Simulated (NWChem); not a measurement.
**trans-dichloroethylene (C$_{2}$H$_{2}$Cl$_{2}$) in NWChem**

SMILES: Cl/C=C/Cl
```xyz
6

Cl    -2.1351    -0.3540     0.0000
C     -0.5566     0.3678     0.0000
C      0.5566    -0.3678     0.0000
Cl     2.1351     0.3540     0.0000
H     -0.5510     1.4596     0.0000
H      0.5510    -1.4596     0.0000
```
Charge 0, spin multiplicity 1.

The numbers come from NWChem runs, not from measurements. The geometry was optimised at B3LYP/def2-SVP, a minimum by its harmonic frequencies.

Symmetry labels belong to the abelian group C2h used in the runs, with the axes of the coordinates shown.

B3LYP has NWChem's definition, with VWN1-RPA local correlation.

### Question
List the lowest 4 singlet excitations that TD-B3LYP/def2-SVP, VWN1-RPA local correlation gives, with oscillator strengths.

### Answer
```csv
state,symmetry,energy (eV),wavelength (nm),f
1,bg,6.14,202,0.000
2,bu,6.35,195,0.305
3,bg,6.81,182,0.000
4,au,6.99,177,0.000
```
